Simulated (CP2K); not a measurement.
**C3H8SSi (SMILES C=C(S)[SiH2]C): GFN2-xTB**

What is the vertical electron affinity of C3H8SSi at GFN2-xTB? 

The results are computed with CP2K 2026.2.

2 further runs of the same task are left out: 2 that didn't finish.

### Step 1. The structure to begin with

C3H8SSi has 13 atoms, charge 0, and is taken as a singlet. As SMILES, `C=C(S)[SiH2]C`. Geometry: a rough force-field guess. This is one conformer, not always the lowest.

Bond lengths: C1–C2 1.330 Å, C2–S3 1.717 Å, C2–Si4 1.858 Å, Si4–C5 1.892 Å, C1–H6 1.159 Å, C1–H7 1.045 Å, S3–H8 1.343 Å, Si4–H9 1.559 Å, Si4–H10 1.421 Å, C5–H11 1.106 Å, C5–H12 1.076 Å, C5–H13 1.037 Å. Some angles: C1–C2–S3 118.4°, C1–C2–Si4 128.2°, S3–C2–Si4 113.3°, C2–Si4–C5 111.2°, C2–C1–H6 117.3°, C2–C1–H7 126.7°, C2–S3–H8 101.4°, C2–Si4–H9 105.6°, C2–Si4–H10 113.1°, C5–Si4–H9 107.2°.

### Step 2. Energy and gradient at GFN2-xTB

The input, gas.inp:

```
&FORCE_EVAL
    METHOD QS
    &DFT
        &QS
            METHOD XTB
            EPS_DEFAULT 1.0E-10
            &XTB
                GFN_TYPE TBLITE
                &TBLITE
                    METHOD GFN2
                &END
                CHECK_ATOMIC_CHARGES F
            &END
        &END
        &POISSON
            PERIODIC NONE
            POISSON_SOLVER ANALYTIC
        &END
        &SCF
            SCF_GUESS ATOMIC
            EPS_SCF 1.0E-07
            MAX_SCF 150
            ADDED_MOS 4
            &DIAGONALIZATION
                ALGORITHM STANDARD
            &END
            &MIXING
                METHOD DIRECT_P_MIXING
                ALPHA 0.4
            &END
        &END
        &PRINT
            &MOMENTS
                PERIODIC F
                REFERENCE COM
                MAX_MOMENT 1
            &END
            &MO ON
                ENERGIES T
                OCCUPATION_NUMBERS T
                NDIGITS 6
                &EACH
                    QS_SCF 0
                &END
                ADD_LAST NUMERIC
            &END
            &HIRSHFELD OFF
            &END
        &END
    &END
    &SUBSYS
        &CELL
            ABC 15.3 15.7 17.6
            PERIODIC NONE
        &END
        &COORD
            C      7.079250     7.394050    10.816550
            C      7.766750     7.586750     9.694050
            S      9.193650     6.666250     9.441050
            Si     7.410750     8.784850     8.319850
            C      6.867850     7.882350     6.748650
            H      6.121050     8.027550    10.968050
            H      7.327650     6.745550    11.597750
            H      9.292050     6.003750    10.605250
            H      6.195750     9.632150     8.806950
            H      8.475950     9.696250     8.085450
            H      6.007950     7.218650     6.955250
            H      6.597850     8.608250     6.002250
            H      7.647750     7.317150     6.365450
        &END
    &END
    &PRINT
        &FORCES ON
        &END
    &END
&END

&GLOBAL
    PROJECT gas
    RUN_TYPE ENERGY_FORCE
    PRINT_LEVEL MEDIUM
&END
```

Run with:

```
OMP_NUM_THREADS=1 cp2k.psmp -i gas.inp -o gas.out
```

The program printed:

```text
CP2K| version string:                                       CP2K version 2026.2
[...]
 GLOBAL| Method name                                                        CP2K
[...]
 GLOBAL| Run type                                                   ENERGY_FORCE
[...]
                             - Atoms:                                         13
[...]
                             - Spherical basis functions:                     38
[...]
 Number of electrons:                                                         30
[...]
  *** SCF run converged in    19 steps ***
[...]
  Fermi energy:                                                -0.26630369285697
[...]
 TB_DIPOLE| Moment [Debye]         -0.23890405       0.53564178      -0.17359001
 TB_DIPOLE| Derivative [a.u.]       0.00000000       0.00000000       0.00000000
[...]
 ENERGY| Total FORCE_EVAL ( QS ) energy [hartree]            -15.415658188518776
 FORCES| Atomic forces [hartree/bohr]
 FORCES|   Atom     x               y               z               |f|
 FORCES|      1 -4.51920651E-02  4.55557603E-02 -1.51210834E-02   6.59264530E-02
 FORCES|      2 -1.05829708E-02 -5.90510443E-03  2.35684591E-02   2.65017319E-02
 FORCES|      3  2.82299501E-02 -1.41717471E-02 -9.83680111E-03   3.30836993E-02
 FORCES|      4 -4.18904964E-02  1.61734579E-02  1.72390492E-03   4.49373595E-02
 FORCES|      5 -2.64524450E-02  8.92786490E-03  1.88498557E-02   3.36861348E-02
 FORCES|      6  3.19329575E-02 -2.21785347E-02 -3.18016039E-03   3.90091604E-02
 FORCES|      7  6.19674354E-03 -1.48542396E-02  1.44050236E-02   2.15998326E-02
 FORCES|      8 -3.71114613E-03  2.15264318E-03 -6.02272356E-04   4.33234466E-03
 FORCES|      9  1.68048026E-02 -1.21325632E-02 -5.20325449E-03   2.13699401E-02
 FORCES|     10  1.59702008E-02  8.46737491E-03 -2.36727537E-03   1.82304072E-02
 FORCES|     11  8.23753125E-03  7.56035532E-03 -4.22899775E-03   1.19540920E-02
 FORCES|     12 -5.41157431E-03  2.95354011E-03 -4.33663234E-03   7.53756697E-03
 FORCES|     13  2.58685119E-02 -2.25488076E-02 -1.36707661E-02   3.69393892E-02
[...]
```

It took 2.1 s on 1 thread of AMD EPYC, shared host; peak memory 0.19 GiB.

### Step 3. The doublet anion

The input, calc.inp:

```
&GLOBAL
   PROJECT_NAME calc
   RUN_TYPE ENERGY_FORCE
   PRINT_LEVEL MEDIUM
&END GLOBAL

&FORCE_EVAL
   METHOD Quickstep
   &DFT
      CHARGE -1
      MULTIPLICITY 2
      SPIN_POLARIZED T
      &QS
         METHOD XTB
         EPS_DEFAULT 1.0E-10
         &XTB
            GFN_TYPE TBLITE
            &TBLITE
               METHOD GFN2
            &END TBLITE
            CHECK_ATOMIC_CHARGES F
         &END XTB
      &END QS
      &POISSON
         PERIODIC NONE
         POISSON_SOLVER ANALYTIC
      &END POISSON
      ! self-consistent field
      &SCF
         SCF_GUESS ATOMIC
         EPS_SCF 1.0E-07
         MAX_SCF 150
         ADDED_MOS 8
         &DIAGONALIZATION
            ALGORITHM STANDARD
         &END DIAGONALIZATION
         &MIXING
            METHOD DIRECT_P_MIXING
            ALPHA 0.4
         &END MIXING
         &SMEAR ON
            METHOD FERMI_DIRAC
            ELECTRONIC_TEMPERATURE [K] 300
         &END SMEAR
      &END SCF
      &PRINT
         &MOMENTS
            PERIODIC F
            REFERENCE COM
            MAX_MOMENT 1
         &END MOMENTS
         &MO ON
            ENERGIES T
            OCCUPATION_NUMBERS T
            NDIGITS 6
            &EACH
               QS_SCF 0
            &END EACH
            ADD_LAST NUMERIC
         &END MO
         &HIRSHFELD OFF
         &END HIRSHFELD
      &END PRINT
   &END DFT
   &SUBSYS
      ! vacuum box
      &CELL
         ABC 15.3 15.7 17.6
         PERIODIC NONE
      &END CELL
      &COORD
         C      7.079250     7.394050    10.816550
         C      7.766750     7.586750     9.694050
         S      9.193650     6.666250     9.441050
         Si     7.410750     8.784850     8.319850
         C      6.867850     7.882350     6.748650
         H      6.121050     8.027550    10.968050
         H      7.327650     6.745550    11.597750
         H      9.292050     6.003750    10.605250
         H      6.195750     9.632150     8.806950
         H      8.475950     9.696250     8.085450
         H      6.007950     7.218650     6.955250
         H      6.597850     8.608250     6.002250
         H      7.647750     7.317150     6.365450
      &END COORD
   &END SUBSYS
   ! extra output
   &PRINT
      &FORCES ON
      &END FORCES
   &END PRINT
&END FORCE_EVAL
```

Run with:

```
OMP_NUM_THREADS=1 cp2k.psmp calc.inp > calc.out
```

The program printed:

```text
CP2K| version string:                                       CP2K version 2026.2
[...]
 GLOBAL| Method name                                                        CP2K
[...]
 GLOBAL| Run type                                                   ENERGY_FORCE
[...]
                             - Atoms:                                         13
[...]
                             - Spherical basis functions:                     38
[...]
 Number of electrons:                                                         16
[...]
  *** SCF run converged in    24 steps ***
[...]
  Fermi energy:                                                -0.01272214883585
[...]
 TB_DIPOLE| Moment [Debye]          1.44746187      -0.14118260      -1.28177077
 TB_DIPOLE| Derivative [a.u.]       0.00000000       0.00000000       0.00000000
[...]
 ENERGY| Total FORCE_EVAL ( QS ) energy [hartree]            -15.540753184567269
 FORCES| Atomic forces [hartree/bohr]
 FORCES|   Atom     x               y               z               |f|
 FORCES|      1 -7.69208475E-02  2.48191303E-02  4.61396931E-02   9.30681325E-02
 FORCES|      2  4.47573203E-03  4.05350338E-02 -5.73051041E-02   7.03348854E-02
 FORCES|      3  3.59957880E-02 -2.49344661E-02 -1.51335154E-02   4.63297705E-02
 FORCES|      4 -2.57896168E-02 -1.19193143E-02  5.24399337E-02   5.96416050E-02
 FORCES|      5 -2.90701195E-02  1.07531108E-02  5.57016976E-03   3.14917137E-02
 FORCES|      6  2.82647129E-02 -2.12373054E-02 -2.81665638E-03   3.54661908E-02
 FORCES|      7  7.33733087E-03 -1.52680193E-02  1.78397094E-02   2.46008957E-02
 FORCES|      8 -1.92344944E-03  3.32155580E-03  4.38032510E-03   5.82405689E-03
 FORCES|      9  1.24455207E-02 -8.20087085E-03 -8.42352886E-03   1.71201959E-02
 FORCES|     10  1.81770094E-02  1.45533132E-02 -1.43190191E-02   2.73356343E-02
 FORCES|     11  7.57529325E-03  6.95153310E-03 -4.28787689E-03   1.11397831E-02
 FORCES|     12 -7.17422043E-03  3.71551358E-03 -1.02427782E-02   1.30456501E-02
 FORCES|     13  2.66068667E-02 -2.30892146E-02 -1.38413522E-02   3.78499698E-02
[...]
```

It took 1.9 s on 1 thread of AMD EPYC, shared host; peak memory 0.19 GiB.

### Step 4. Summary of results

Level: GFN2-xTB.

| quantity | value |
| --- | --- |
| singlet C3H8SSi: total energy | -15.41566 Eh |
| singlet C3H8SSi: dipole moment (from atomic charges alone) | 0.61 D |
| singlet C3H8SSi: HOMO energy | -9.96 eV |
| singlet C3H8SSi: LUMO energy | -6.35 eV |
| singlet C3H8SSi: HOMO–LUMO gap | 3.61 eV |
| singlet C3H8SSi: largest force on an atom | 3.390 eV/Å |
| doublet anion: total energy | -15.54075 Eh |
| doublet anion: HOMO energy (highest over α and β) | -0.50 eV |
| doublet anion: LUMO energy (lowest over α and β) | -0.17 eV |
| doublet anion: largest force on an atom | 4.786 eV/Å |
| vertical electron affinity (to the doublet anion) | 3.404 eV |

At fixed nuclei the extra electron is bound by 3.40 eV (78 kcal/mol). The largest force (singlet C3H8SSi) is 3.39 eV/Å: the shape isn't a stationary point for this species at this level. A minimal valence basis can't be trusted even for the sign of an electron affinity. xTB total energies overstate such differences by several eV unless an empirical shift is taken off; none is applied here. The dipole (singlet C3H8SSi) comes from point charges on the atoms alone, without atomic dipoles, so it is partial.
